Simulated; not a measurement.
# Ti2Rh: one candidate of a structure search, part 3 of 3

The task: take a trial cell of Ti2Rh to zero force and stress.

DFT PBE, scalar-relativistic, plane waves, PAW. Earlier steps stand in the parts before.

## (4) Spin check on a coarse mesh

Contents of input.yaml:

```yaml
crystal:
  lattice:
    - [0.0, 4.3736496114, 4.3736496114]
    - [4.3736496114, 0.0, 4.3736496114]
    - [4.3736496114, 4.3736496114, 0.0]
  atoms:
    - { symbol: Ti, position: [0.1478348999, 0.5564953003, 0.1478348999], spin: 1.0 }
    - { symbol: Ti, position: [0.1478348999, 0.1478348999, 0.1478348999], spin: 1.0 }
    - { symbol: Ti, position: [0.5564953003, 0.1478348999, 0.1478348999], spin: 1.0 }
    - { symbol: Ti, position: [0.1478348999, 0.1478348999, 0.5564953003], spin: 1.0 }
    - { symbol: Rh, position: [0.5, 0.5, 0.5], spin: 1.0 }
    - { symbol: Rh, position: [0.0, 0.0, 0.0], spin: 1.0 }
basis:
  ecutwfc: 420
kpoints:
  mp_grid: { grid: [4, 4, 4] }
hamiltonian:
  xc: pbe
scf:
  occupations: { method: gaussian, width: 0.1 }
  lower_state_search: "off"
output:
  forces: true
  stress: true
  eigenvalues: true
  populations: true
magnetization:
  spin_polarized: true
```

Started as:

```console
$ dft run input.yaml --threads 1 --pin off --max-ram 2560MiB --backend cpu --events-out ev --progress --plain --runs-dir out
```

What it wrote, cut to the lines that bear on the results:

```text
[...]
SCF converged after 24 iterations
Magnetization: 2.5854 μB (42.2927 up, 39.7073 down)
Absolute magnetization: 3.5015 μB (∫|ρ↑−ρ↓|, with the PAW one-centre terms)
Spin contamination: 0.2616 ħ² per cell (⟨S²⟩ above its minimum at these occupations)
[...]
        0.000000       0.325585      -0.000000
        0.000000      -0.000000       0.325585
  P = ⅓ Tr σ = 0.3256 GPa (3.256 kbar)
--- Band table (eV; the first three rows and the last of 16) ---
[...]
--- Löwdin populations: 6 sites ---
  site symbol       q [e]    m [muB]
     0     Ti     11.7487     0.7453
     1     Ti     11.7487     0.7453
     2     Ti     11.7487     0.7453
     3     Ti     11.7487     0.7453
     4     Rh     17.2854    -0.4190
     5     Rh     17.2173    -0.0364
  spilling = 0.006127 (of n_electrons = 82.000000)
```

It took 28 s on 1 thread of Arm Neoverse V2, shared host; peak memory 0.46 GiB.

Site by site:

| atom | moment in the atom's sphere (μB) | Löwdin electrons |
| --- | --- | --- |
| Ti1 | 0.48 | 11.75 |
| Ti2 | 0.48 | 11.75 |
| Ti3 | 0.48 | 11.75 |
| Ti4 | 0.48 | 11.75 |
| Rh5 | -0.40 | 17.29 |
| Rh6 | -0.04 | 17.22 |

The Löwdin counts miss 0.50 of the 82 electrons, which the atomic orbitals do not span, so they are no charges.

The same cell is solved with trial moments on Rh and Ti. The largest site moment that stays is 0.48 μB and the cell's total 2.59 μB. The workflow keeps spin only above 0.25 μB on a site, so spin is kept from here on.

## (5) Full relaxation

The end of the coarse run is made exact in the group found at a tolerance of 0.06 Å and reduced to its primitive cell.

Contents of input.yaml:

```yaml
crystal:
  lattice:
    - [0.0, 4.3736496114, 4.3736496114]
    - [4.3736496114, 0.0, 4.3736496114]
    - [4.3736496114, 4.3736496114, 0.0]
  atoms:
    - { symbol: Ti, position: [0.1478348999, 0.5564953003, 0.1478348999], spin: 0.53 }
    - { symbol: Ti, position: [0.1478348999, 0.1478348999, 0.1478348999], spin: 0.53 }
    - { symbol: Ti, position: [0.5564953003, 0.1478348999, 0.1478348999], spin: 0.53 }
    - { symbol: Ti, position: [0.1478348999, 0.1478348999, 0.5564953003], spin: 0.53 }
    - { symbol: Rh, position: [0.5, 0.5, 0.5], spin: -0.44 }
    - { symbol: Rh, position: [0.0, 0.0, 0.0] }
basis:
  ecutwfc: 420
kpoints:
  mp_grid: { grid: [8, 8, 8] }
hamiltonian:
  xc: pbe
scf:
  occupations: { method: gaussian, width: 0.1 }
output:
  forces: true
  stress: true
  eigenvalues: true
  populations: true
magnetization:
  spin_polarized: true
relax:
  adjacent_minimum: "off"
  f_tol: 0.01
  max_steps: 80
  cell: { stress_tol: 0.05 }
```

Started as:

```console
$ dft run input.yaml --threads 1 --pin off --max-ram 2560MiB --backend cpu --events-out ev --progress --plain --runs-dir out
```

What it wrote:

```text
Warning: RAYON_NUM_THREADS=1 ignored (pool sized by the plan → 1); use --threads N
Engine: dft, aarch64-unknown-linux-gnu
Pseudopotentials: kind: paw
Pseudopotential: Ti, paw, valence charge 12, recommended cutoff 420 eV (normal), Ti.paw
Pseudopotential: Rh, paw, valence charge 17, recommended cutoff 420 eV (normal), Rh.paw
Functional definition: PBE
  parameter kappa = 0.804
  parameter beta = 0.06672455060314922
  exchange = pbe_x(kappa = kappa, mu = beta*pi^2/3)
  correlation = pbe_c(beta = beta)
Crystal: 6 atoms, lattice volume = 167.325 Å³
Basis set: ecut = 420 eV, 3287 PW (Γ), exchange–correlation on 90×90×90 points (8 copies of the dense FFT grid, shifted against one another)
Bands: 51, of which v1, the nominal top of the filled ones, is band 41 counted from 1 (40 counted from 0)
Symmetry: 24 space group operations
Space group: F-43m (ITA 216), of the structure as read, at distance tolerance 5.5e-5 Å
Magnetic group: BNS 216.74 (UNI 1576), of the structure as read, at distance tolerance 5.5e-5 Å
k-points: 29 of 512 (time reversal used)
Non-local potential: Ti, projectors of the file, l = 0: 3, l = 1: 2, l = 2: 3, l = 3: 1
Non-local potential: Rh, projectors of the file, l = 0: 3, l = 1: 2, l = 2: 2, l = 3: 1
PAW form: soft (Blöchl's): semilocal exchange-correlation on the pseudo side does not see the compensation charge
PAW one-centre angular grid: Ti, 590 points (default); XC on 64 Gauss nodes
PAW one-centre angular grid: Rh, 590 points (default); XC on 64 Gauss nodes
Initial density: superposition of atomic densities (chi_scale 0.1, normalization cell, long waves kept (reshape's long-wave potential 0.00 eV rms))
Starting moments: Σ|m| = 2.56 μB on 5 of 6 sites
Initial wavefunctions: pseudopotential atomic-orbital guess
Functional: x = pbe(κ = 0.804, μ = 0.2195149727645171), c = pbe(β = 0.06672455060314922)
SCF iter   1: F=—  HF=-22716.176565 eV  |F-HF|=—  |Δ(HF+E_count)|=         —  Δρ=1.30e-1 (↑1.30e-1 ↓1.26e-1)  dr2=2.98e2  dr2_m=1.20e-1  M=1.118 μB ∫|m|=2.730 μB  β_m=0.30  ethr=3.10e-3  ⟨swp⟩=6.6  Hψ=10536  notcnv=0
Mixer restart at iter 1: flushing history
preconditioner: auto → Kerker (q_TF=auto, 2.423 Å⁻¹)  [metal: Δε(μ)=0.000 eV  Ē_g=4.186 eV  σ=0.100 eV  W_gap=0.00  n_scr=50 (ndim 8)  ℏωp=16.7 eV  f_vac=0.087  D(μ)=12.64/eV (n_scr^D=136)]
spin=Collinear: Kerker preconditioning applied to the charge; magnetization (m = ρ↑ − ρ↓) channel mixes plain (no charge-response kernel on spin).
SCF iter   2: F=—  HF=-22792.075819 eV  |F-HF|=—  |Δ(HF+E_count)|=    7.59e1  Δρ=3.98e-2 (↑3.82e-2 ↓3.98e-2)  dr2=1.43e1  dr2_m=4.35e-2  M=1.569 μB ∫|m|=2.761 μB  β_m=0.28  ethr=3.10e-3  ⟨swp⟩=4.6  Hψ=8900  notcnv=0  defer=162
SCF iter   3: F=—  HF=-22793.255430 eV  |F-HF|=—  |Δ(HF+E_count)|=    1.18e0  Δρ=2.67e-2 (↑2.56e-2 ↓2.67e-2)  dr2=7.26e0  dr2_m=3.05e-2  M=1.648 μB ∫|m|=2.837 μB  β_m=0.64  ethr=3.10e-3  ⟨swp⟩=2.8  Hψ=5975  notcnv=0  defer=139
SCF iter   4: F=—  HF=-22795.132050 eV  |F-HF|=—  |Δ(HF+E_count)|=    1.88e0  Δρ=1.11e-2 (↑1.11e-2 ↓9.69e-3)  dr2=1.56e0  dr2_m=6.90e-3  M=1.963 μB ∫|m|=3.086 μB  β_m=0.60  ethr=3.10e-3  ⟨swp⟩=3.1  Hψ=5857  notcnv=0  defer=142
SCF iter   5: F=—  HF=-22795.043792 eV  |F-HF|=—  |Δ(HF+E_count)|=   8.83e-2  Δρ=4.85e-3 (↑4.42e-3 ↓4.85e-3)  dr2=2.84e-1  dr2_m=4.49e-3  M=2.126 μB ∫|m|=3.185 μB  β_m=0.76  ethr=1.90e-3  ⟨swp⟩=2.2  Hψ=4814  notcnv=0  defer=147
SCF iter   6: F=—  HF=-22795.012859 eV  |F-HF|=—  |Δ(HF+E_count)|=         —  Δρ=3.53e-3 (↑3.53e-3 ↓2.42e-3)  dr2=7.52e-2  dr2_m=9.63e-3  M=2.512 μB ∫|m|=3.404 μB  β_m=0.76  ethr=3.46e-4  ⟨swp⟩=2.0  Hψ=5253  notcnv=0  defer=147
Mixer restart at iter 6: flushing history
SCF iter   7: F=—  HF=-22795.002396 eV  |F-HF|=—  |Δ(HF+E_count)|=   1.05e-2  Δρ=1.84e-3 (↑1.72e-3 ↓1.84e-3)  dr2=3.31e-2  dr2_m=2.24e-3  M=2.588 μB ∫|m|=3.479 μB  β_m=0.88  ethr=9.17e-5  ⟨swp⟩=2.0  Hψ=3444  notcnv=0  defer=147
SCF iter   8: F=—  HF=-22795.005207 eV  |F-HF|=—  |Δ(HF+E_count)|=   2.81e-3  Δρ=1.09e-3 (↑1.09e-3 ↓9.20e-4)  dr2=1.83e-2  dr2_m=3.26e-4  M=2.635 μB ∫|m|=3.534 μB  β_m=0.94  ethr=4.04e-5  ⟨swp⟩=2.0  Hψ=4980  notcnv=0  defer=146
SCF iter   9: F=—  HF=-22795.005001 eV  |F-HF|=—  |Δ(HF+E_count)|=   2.06e-4  Δρ=6.78e-4 (↑6.78e-4 ↓5.16e-4)  dr2=6.16e-3  dr2_m=9.92e-5  M=2.675 μB ∫|m|=3.604 μB  β_m=0.97  ethr=2.24e-5  ⟨swp⟩=2.0  Hψ=3778  notcnv=0  defer=137
SCF iter  10: F=—  HF=-22795.006784 eV  |F-HF|=—  |Δ(HF+E_count)|=   1.78e-3  Δρ=7.78e-4 (↑7.78e-4 ↓7.70e-4)  dr2=6.14e-3  dr2_m=3.74e-5  M=2.672 μB ∫|m|=3.609 μB  β_m=0.79  ethr=7.51e-6  ⟨swp⟩=2.1  Hψ=5026  notcnv=0  defer=136
SCF iter  11: F=—  HF=-22795.006970 eV  |F-HF|=—  |Δ(HF+E_count)|=   1.86e-4  Δρ=3.92e-4 (↑3.92e-4 ↓1.49e-4)  dr2=9.28e-4  dr2_m=3.92e-5  M=2.671 μB ∫|m|=3.615 μB  β_m=0.90  ethr=7.49e-6  ⟨swp⟩=2.1  Hψ=3874  notcnv=0  defer=135
SCF iter  12: F=—  HF=-22795.007443 eV  |F-HF|=—  |Δ(HF+E_count)|=   4.73e-4  Δρ=1.54e-4 (↑1.15e-4 ↓1.54e-4)  dr2=1.41e-4  dr2_m=3.69e-6  M=2.671 μB ∫|m|=3.607 μB  β_m=0.91  ethr=1.13e-6  ⟨swp⟩=2.2  Hψ=3985  notcnv=0  defer=135
SCF iter  13: F=—  HF=-22795.007637 eV  |F-HF|=—  |Δ(HF+E_count)|=   1.94e-4  Δρ=7.61e-5 (↑7.61e-5 ↓7.50e-5)  dr2=5.43e-5  dr2_m=2.05e-6  M=2.667 μB ∫|m|=3.602 μB  β_m=0.95  ethr=1.72e-7  ⟨swp⟩=3.0  Hψ=6165  notcnv=0  defer=135
SCF iter  14: F=—  HF=-22795.007687 eV  |F-HF|=—  |Δ(HF+E_count)|=   5.01e-5  Δρ=3.00e-5 (↑1.63e-5 ↓3.00e-5)  dr2=7.93e-6  dr2_m=1.24e-7  M=2.665 μB ∫|m|=3.599 μB  β_m=0.98  ethr=6.62e-8  ⟨swp⟩=2.1  Hψ=3948  notcnv=0  defer=135
SCF iter  15: F=—  HF=-22795.007695 eV  |F-HF|=—  |Δ(HF+E_count)|=   7.86e-6  Δρ=2.54e-5 (↑2.54e-5 ↓7.66e-6)  dr2=2.03e-6  dr2_m=3.15e-7  M=2.664 μB ∫|m|=3.597 μB  β_m=0.99  ethr=9.67e-9  ⟨swp⟩=3.0  Hψ=4312  notcnv=0  defer=135
SCF iter  16: F=—  HF=-22795.007697 eV  |F-HF|=—  |Δ(HF+E_count)|=   1.61e-6  Δρ=1.48e-5 (↑1.48e-5 ↓3.20e-6)  dr2=9.69e-7  dr2_m=6.91e-8  M=2.664 μB ∫|m|=3.596 μB  β_m=0.91  ethr=2.48e-9  ⟨swp⟩=2.0  Hψ=3884  notcnv=0  defer=135
SCF iter  17: F=—  HF=-22795.007697 eV  |F-HF|=—  |Δ(HF+E_count)|=   1.27e-7  Δρ=2.81e-6 (↑2.67e-6 ↓2.81e-6)  dr2=9.84e-8  dr2_m=1.04e-9  M=2.664 μB ∫|m|=3.596 μB  β_m=0.84  ethr=1.18e-9  ⟨swp⟩=2.2  Hψ=3794  notcnv=0  defer=135
SCF iter  18: F=—  HF=-22795.007697 eV  |F-HF|=—  |Δ(HF+E_count)|=   1.55e-8  Δρ=9.90e-7 (↑9.21e-7 ↓9.90e-7)  dr2=1.13e-8  dr2_m=1.92e-10  M=2.664 μB ∫|m|=3.596 μB  β_m=0.92  ethr=1.20e-10  ⟨swp⟩=2.0  Hψ=3694  notcnv=0  defer=135
iter 19 did not close the SCF: its close was put off until two iterations running show no level that it waits for move by more than its bar (scf_convergence_deferred on its scf_iter line)
SCF iter  19: F=-22795.007697 eV  HF=-22795.007697 eV  |F-HF|=3.47e-9  |Δ(HF+E_count)|=   1.99e-9  Δρ=6.92e-7 (↑6.92e-7 ↓3.34e-7)  dr2=3.90e-9  dr2_m=8.64e-11  M=2.664 μB ∫|m|=3.596 μB  β_m=0.82  ethr=1.38e-11  ⟨swp⟩=10.2  Hψ=10284  notcnv=0
iter 20 did not close the SCF: its close was put off until two iterations running show no level that it waits for move by more than its bar (scf_convergence_deferred on its scf_iter line)
SCF iter  20: F=-22795.007697 eV  HF=-22795.007697 eV  |F-HF|=3.61e-9  |Δ(HF+E_count)|=  2.91e-11  Δρ=6.53e-7 (↑6.53e-7 ↓2.78e-7)  dr2=3.92e-9  dr2_m=5.97e-11  M=2.664 μB ∫|m|=3.596 μB  β_m=0.90  ethr=4.76e-12  ⟨swp⟩=1.0  Hψ=6375  notcnv=0
SCF iter  21: F=-22795.007697 eV  HF=-22795.007697 eV  |F-HF|=1.46e-11  |Δ(HF+E_count)|=  1.24e-10  Δρ=4.53e-8 (↑4.53e-8 ↓4.17e-8)  dr2=1.14e-11  dr2_m=5.76e-13  M=2.664 μB ∫|m|=3.596 μB  ethr=4.76e-12  ⟨swp⟩=1.0  Hψ=6177  notcnv=0
SCF 1 converged in 21 iterations: F = -22795.007697 eV  dr2 = 1.14e-11
relax step   1: F+E_penalty+E_count = -22795.00769706 eV  Δ(F+E_penalty+E_count) = +0.000e0 eV  max|allowed force component| = 1.487e-1 eV/Å  Δτ_max = 0.0000 Å  P = +0.395 GPa  Ω = 167.325 Å³  (21 SCF iters, dr2 threshold 1.00e-7 eV, accepted)
[... 19 lines left out ...]
relax step   2: F+E_penalty+E_count = -22795.01281989 eV  Δ(F+E_penalty+E_count) = -5.123e-3 eV  max|allowed force component| = 1.793e-2 eV/Å  Δτ_max = 0.0068 Å  P = +0.127 GPa  Ω = 168.144 Å³  energy of the carried Pulay correction = -1.397e-4 eV  (11 SCF iters, dr2 threshold 6.00e-7 eV, accepted)
[... 16 lines left out ...]
relax step   3: F+E_penalty+E_count = -22795.01298586 eV  Δ(F+E_penalty+E_count) = -1.660e-4 eV  max|allowed force component| = 2.468e-3 eV/Å  Δτ_max = 0.0010 Å  P = +0.031 GPa  Ω = 168.488 Å³  energy of the carried Pulay correction = -1.981e-4 eV  (11 SCF iters, dr2 threshold 4.04e-8 eV, accepted)
[... 17 lines left out ...]
relax step   4: F+E_penalty+E_count = -22795.01317662 eV  Δ(F+E_penalty+E_count) = -1.908e-4 eV  max|allowed force component| = 2.513e-3 eV/Å  Δτ_max = 0.0000 Å  P = +0.029 GPa  Ω = 168.488 Å³  stress off target by 2.95e-2 GPa  SCF on the basis re-selected at this cell (its energy is not comparable with the rows above)  (11 SCF iters)
basis re-selected at this cell: Δ(F+E_penalty+E_count) = -1.908e-4 eV, ΔP = -0.002 GPa vs the last step (what re-selecting the basis moved, of the pressure what is left beyond the Pulay correction that the steps carried, after the strain that the cell walked since its last selection, with what the two solves' SCF thresholds leave and, on support functions, any second-order correction that the steps lacked; it is no measure of the basis error at this ecutwfc). This SCF's stress stands 2.95e-2 GPa from its target on what of the cell is left free (relax.cell.stress_tol is 5.00e-2 GPa) and its largest allowed force component is 2.51e-3 eV/Å (relax.f_tol is 1.00e-2 eV/Å): within both
SCF converged after 11 iterations
Magnetization: 2.7004 μB (42.3502 up, 39.6498 down)
Absolute magnetization: 3.7015 μB (∫|ρ↑−ρ↓|, with the PAW one-centre terms)
Spin contamination: 0.2754 ħ² per cell (⟨S²⟩ above its minimum at these occupations)
Per-site moments (μB) at R_I (Å): [(0.5025218966442871, 0.9293092507675499), (0.5025218966442866, 0.9293092507675504), (0.5025218966442867, 0.9293092507675499), (0.502521896644287, 0.9293092507675499), (-0.4513655785086462, 1.4809198472743537), (-0.03227513706960749, 0.9293092507675499)]
Free energy (F): -22795.013177 eV
Harris-Foulkes:  -22795.013177 eV  (|F-HF|=5.46e-11)
Internal energy: -22794.971292 eV  (E = F + TS)
E sigma→0 (E₀):  -22794.992234 eV
Entropy (-TS):   -0.041885 eV (-6.981 meV/atom)
Fermi energy:    7.339257 eV
--- Per-component energies (eV) ---
  E_band       = -1570.637416
  E_kinetic    = 2240.446775
  E_local      = -11638.561916  (includes V_loc(G=0)·N_el)
  E_nonlocal   = 762.622746
  E_hartree    = 4670.106964
  E_xc         = -824.679984
  E_vxc        = -1032.432920  (∫ρ·V_xc dr)
  E_paw        = -11374.972793  (= ΣΔE_a)
  E_vpaw       = -1242.928220  (= ΣTr[D̂ρ^β])
  E_aug_tail   = 0.002346  (compensation charges beyond the density's cutoff)
  E_ewald      = -6629.935428
  E_smearing   = -0.041885  (= −TS)
  E_closure    = 0.000000  (closes the sum)
  Σ components = -22795.013177   (vs F -22795.013177, Δ=0.00e0)
--- Forces (eV/Å), atoms counted from 1 ---
  atom   1  Ti     0.00251317    -0.00251317     0.00251317
  atom   2  Ti    -0.00251317    -0.00251317    -0.00251317
  atom   3  Ti    -0.00251317     0.00251317     0.00251317
  atom   4  Ti     0.00251317     0.00251317    -0.00251317
  atom   5  Rh    -0.00000000    -0.00000000     0.00000000
  atom   6  Rh    -0.00000000    -0.00000000    -0.00000000
  max |Σ_I F_I| component: 1.70e-16 eV/Å
--- Stress (GPa, compression-positive) ---
        0.029461       0.000000       0.000000
        0.000000       0.029461       0.000000
        0.000000      -0.000000       0.029461
  P = ⅓ Tr σ = 0.0295 GPa (0.295 kbar)
--- Band table (eV; the first three rows and the last of 58) ---
  k-point 0 ↑: bands = ["-71.4260", "-69.6674", "-49.8074", "-49.6171", "-49.6171", "-49.6171", "-39.4430", "-39.4430", "-39.4430", "-37.5555", "-37.5555", "-37.5555", "-26.5616", "-26.2486", "-26.2486", "-26.2486", "-26.1662", "-26.1662", "-25.8189", "-25.8189", "-25.8189", "-25.5567", "-25.5567", "-25.5567", "2.7892", "3.5884", "3.5884", "3.9159", "3.9159", "3.9159", "5.0707", "5.7768", "5.7768", "5.7768", "6.7070", "6.7070", "6.7070", "6.7305", "6.7305", "6.7467", "6.7467", "6.7467", "7.4828", "7.4828", "8.6560", "9.0910", "9.0910", "9.0910", "9.2093", "9.2093", "9.2093"]
[... 3 lines left out ...]
--- Relaxed structure (3 steps of the walk, 3 accepted, 1 SCFs on fresh bases) ---
  F+E_penalty+E_count = -22795.01317662 eV   max|allowed force component| = 2.513e-3 eV/Å   (the final SCF, on the basis selected at the relaxed cell)
  cell:  # Å, volume = 168.4881 Å³
    - [1.031812836661357e-33, 4.383756183961749, 4.383756183961749]
    - [4.383756183961749, 3.210084380724222e-33, 4.383756183961749]
    - [4.383756183961749, 4.383756183961749, 2.152794683898387e-33]
  atoms:
    - { symbol: Ti, position: [0.14835401107001378, 0.5549379667899589, 0.14835401107001378] }
    - { symbol: Ti, position: [0.14835401107001378, 0.14835401107001378, 0.14835401107001378] }
    - { symbol: Ti, position: [0.5549379667899589, 0.14835401107001378, 0.14835401107001378] }
    - { symbol: Ti, position: [0.14835401107001378, 0.14835401107001378, 0.5549379667899589] }
    - { symbol: Rh, position: [0.5, 0.5, 0.5] }
    - { symbol: Rh, position: [2.2723630828919968e-20, 1.4460492345676937e-20, -1.4460492345676224e-20] }
--- Löwdin populations: 6 sites ---
  site symbol       q [e]    m [muB]
     0     Ti     11.7435     0.7832
     1     Ti     11.7435     0.7832
     2     Ti     11.7435     0.7832
     3     Ti     11.7435     0.7832
     4     Rh     17.2864    -0.4687
     5     Rh     17.2408    -0.0306
  spilling = 0.006081 (of n_electrons = 82.000000)
```

Wall time 5.5 min (1 thread of Arm Neoverse V2, shared host); peak memory 0.66 GiB.

Relaxation path:

| step | E - E(step 1) (eV/cell) | largest force component (eV/Å) | pressure (GPa) | volume (Å³) |
| --- | --- | --- | --- | --- |
| 1 | 0.0000 | 0.1487 | 0.40 | 167.33 |
| 2 | -0.0051 | 0.0179 | 0.13 | 168.14 |
| 3 | -0.0053 | 0.0025 | 0.03 | 168.49 |
| 4 | -0.0055 | 0.0025 | 0.03 | 168.49 |

Step 1 is the start. Step 4 repeats the geometry before it on a plane-wave basis chosen anew for that cell, so its energy need not be comparable with the rows above.

Lengths and angles in the start's conventional setting:

|  | before | after | change |
| --- | --- | --- | --- |
| a (Å) | 8.747 | 8.768 | +0.2 % |
| b (Å) | 8.747 | 8.768 | +0.2 % |
| c (Å) | 8.747 | 8.768 | +0.2 % |
| volume (Å³/atom) | 27.89 | 28.08 | +0.7 % |
| shortest distance (Å) | 2.240 | 2.253 | +0.6 % |
| space group (0.01 Å) | F-43m | F-43m | same |

Forces and stress were held to the start's 24 operations: a distortion of lower symmetry was not tested.

Site by site:

| atom | moment in the atom's sphere (μB) | Löwdin electrons |
| --- | --- | --- |
| Ti1 | 0.50 | 11.74 |
| Ti2 | 0.50 | 11.74 |
| Ti3 | 0.50 | 11.74 |
| Ti4 | 0.50 | 11.74 |
| Rh5 | -0.45 | 17.29 |
| Rh6 | -0.03 | 17.24 |

The Löwdin counts miss 0.50 of the 82 electrons, which the atomic orbitals do not span, so they are no charges.

## (6) Results

What follows sums up all 3 parts. Changes of volume or cell count from the first structure of part 1.

```
                              quantity                                                                      value
symmetry at the end (tolerance 0.05 Å)                                                space group F-43m (No. 216)
                     conventional cell  a = 8.768 Å, b = 8.768 Å, c = 8.768 Å, α = 90.00°, β = 90.00°, γ = 90.00°
                                volume                                                              28.08 Å³/atom
              energy over the elements                                                              +1.58 eV/atom
                       gap on the mesh                                                               none (metal)
                          total moment                                                               2.70 μB/cell
```

**Reading.** The space group F-43m (No. 216) is kept, and the volume per atom grows by 73.0 % from the first guess. With a positive formation energy it can't be a ground state. No finished test with a distortion of lower symmetry is shown, so the end may be a saddle point. Other magnetic orders were not searched.
